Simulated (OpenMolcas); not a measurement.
# A workflow on Al

Aim: a series of 9 runs (ROHF/6-31G*, CASSCF(3,4)/6-31G*, CASPT2(3,4)/6-31G*, CASPT2[IPEA 0](3,4)/6-31G*, SC-NEVPT2(3,4)/6-31G*, PC-NEVPT2(3,4)/6-31G*, MC-PDFT[tPBE](3,4)/6-31G*, MC-PDFT[ftPBE](3,4)/6-31G*, and more) of Al. 

Program for the calculation: OpenMolcas 26.06.

88 further runs of the same task are left out: 88 set aside as unsound or not needed.

## (1) The energy at ROHF/6-31G(d) (spherical functions) (run 1)

The input, mol.xyz:

```xyz
1

Al     0.000000     0.000000     0.000000
```

The input, step1.inp:

```
&GATEWAY
  BasLib=$CurrDir
  Coord=mol.xyz
  Basis=6-31Gs
  Group=NoSym

&SEWARD

&SCF
  UHF
  Spin=2
  PrOrbitals=0

&RASSCF
  FileOrb=$Project.UnaOrb
  Spin=2
  Nactel=1 0 0
  Inactive=6
  Ras2=1
  OutOrbitals=Canonical
  OrbListing=Few
```

The basis set 6-31G* is read from a file made from the Basis Set Exchange's data (not shown).

Launch:

```console
$ export MOLCAS_MEM=1860
$ pymolcas step1.inp > step1.log
```

Standard output:

```text
--- Start Module: gateway ---
[...]
--- Stop Module: gateway /rc=_RC_ALL_IS_WELL_ ---
[...]
      Basis functions           18
[...]
--- Start Module: scf ---
[...]
       Convergence after   8 Iterations
[...]
::    Total SCF energy                               -241.8563505594
[...]
      Total spin, S                                     0.5033938122
[...]
--- Stop Module: scf /rc=_RC_ALL_IS_WELL_ ---
--- Start Module: rasscf ---
[...]
      Number of active orbitals                  1
[...]
      Spin quantum number                      0.5
[...]
      Active orbitals                            1
[...]
      Number of CSFs                             1
[...]
      Number of root(s) required                 1
[...]
      Convergence after  8 iterations
[...]
      printout of CI-coefficients larger than  0.05 for root  1
      energy=    -241.854170
      conf/sym  1     Coeff  Weight
             1  u   1.00000 1.00000
      Natural orbitals and occupation numbers for root  1
      sym 1:   1.000000
      ************************************************************************************************************************
      *                                                    Final results                                                     *
[...]
::    RASSCF root number  1 Total energy:   -241.85417044
[...]
      Total electronic charge=   13.000000
      Total            charge=   -0.000000
[...]
      Dipole Moment (debye):
      Origin of the operator (angstrom)=    0.0000    0.0000    0.0000
                   X=  4.5549E-17               Y= -3.1904E-16               Z=  1.2746E-15           Total=  1.3147E-15
      Quadrupole Moment (debye*angstrom):
[...]
--- Stop Module: rasscf /rc=_RC_ALL_IS_WELL_ ---
[...]
```

Run time: 3.6 s. Hardware: 1 thread of AMD EPYC 7R43 (Zen 3), shared host; peak memory 0.37 GiB.

## (2) The Al atom: the energy at CASSCF(3,4)/6-31G(d) (spherical functions) (run 2)

mol.xyz is that of step 1.

The input, step2.input:

```
* Al CASSCF
&GATEWAY
BasLib=$CurrDir
Coord=mol.xyz
Basis=6-31Gs
Group=NoSym
&SEWARD
&RASSCF
FileOrb=$CurrDir/step1.RasOrb
Spin=2
Nactel=3 0 0
Inactive=5
Ras2=4
OrbListing=Few
```

The basis set 6-31G* is read from a file made from the Basis Set Exchange's data (not shown).

Run the same way, it converges to -241.87831 Eh (log not shown).

Run 3 isn't shown in full; the table further down has it.

## (3) The Al atom: a single-point energy at CASPT2[IPEA 0](3,4)/6-31G(d) (spherical functions) (run 4)

mol.xyz is that of step 2.

The input, step4.input:

```
&GATEWAY
 BasLib = $CurrDir
 Coord = mol.xyz
 Basis = 6-31Gs
 Group = NoSym

&SEWARD

&RASSCF
 FileOrb = $CurrDir/step2.RasOrb
 Spin = 2
 Nactel = 3 0 0
 Inactive = 5
 Ras2 = 4
 OrbListing = Few

&CASPT2
 IPEA = 0
 Imaginary = 0.1
 Frozen = 5
```

The basis set 6-31G* is read from a file made from the Basis Set Exchange's data (not shown).

Run the same way, it converges to -241.89577 Eh (log not shown).

Runs 5 to 8 aren't shown in full; the table further down has their settings and results.

## (4) The Al atom: a single-point energy at MRCI(3,4)/6-31G(d) (spherical functions) (run 9)

mol.xyz is that of step 3.

The input, step9.inp:

```
* Al MRCI

&GATEWAY
  BasLib
  $CurrDir
  Coord
  mol.xyz
  Basis
  6-31Gs
  Group
  NoSym

&SEWARD

&RASSCF
  FileOrb
  $CurrDir/step2.RasOrb
  Spin
  2
  Nactel
  3 0 0
  Inactive
  5
  Ras2
  4
  OrbListing
  Few

&MOTRA
  LumOrb
  Frozen
  5

&GUGA
  Electrons
  3
  Spin
  2
  Inactive
  0
  Active
  4
  CIAll
  1

&MRCI
  SDCI
```

The basis set 6-31G* is read from a file made from the Basis Set Exchange's data (not shown).

Run the same way, it converges to -241.90053 Eh (log not shown).

## (5) The series

```csv
run,level,active rule,inactive,energy (Eh),dipole moment (D) of the reference,wall time
1,ROHF/6-31G* (spherical functions),–,–,-241.854170,0.00,3.6 s
2,"CASSCF(3,4)/6-31G* (spherical functions)",full valence,5,-241.878311,0.00,2.9 s
3,"CASPT2(3,4)/6-31G* (spherical functions)",full valence,5,-241.892925,0.00,2.8 s
4,"CASPT2[IPEA 0](3,4)/6-31G* (spherical functions)",full valence,5,-241.895772,0.00,2.9 s
5,"SC-NEVPT2(3,4)/6-31G* (spherical functions)",full valence,5,-241.894134,0.00,3.3 s
6,"PC-NEVPT2(3,4)/6-31G* (spherical functions)",full valence,5,-241.894183,0.00,3 s
7,"MC-PDFT[tPBE](3,4)/6-31G* (spherical functions)",full valence,5,-242.203964,0.00,3 s
8,"MC-PDFT[ftPBE](3,4)/6-31G* (spherical functions)",full valence,5,-242.261801,0.00,3.3 s
9,"MRCI(3,4)/6-31G* (spherical functions)",full valence,5,-241.900532,0.00,2.9 s
```

## (6) Outcome

```
                                      quantity          value
                  Al atom, run 9: total energy  -241.90053 Eh
Al atom, run 9: dipole moment (CASSCF density)         0.00 D
```

In words: Below the ROHF energy at the same shape and in the same basis (6-31G*): CASSCF(3,4) -24.1 mEh; CASPT2(3,4) -38.8 mEh; CASPT2[IPEA 0](3,4) -41.6 mEh; SC-NEVPT2(3,4) -40.0 mEh; PC-NEVPT2(3,4) -40.0 mEh; MRCI(3,4) -46.4 mEh. Active-space methods hold only the correlation inside their space unless a perturbation or CI step follows. All runs together took 28 s, the longest 3.6 s.
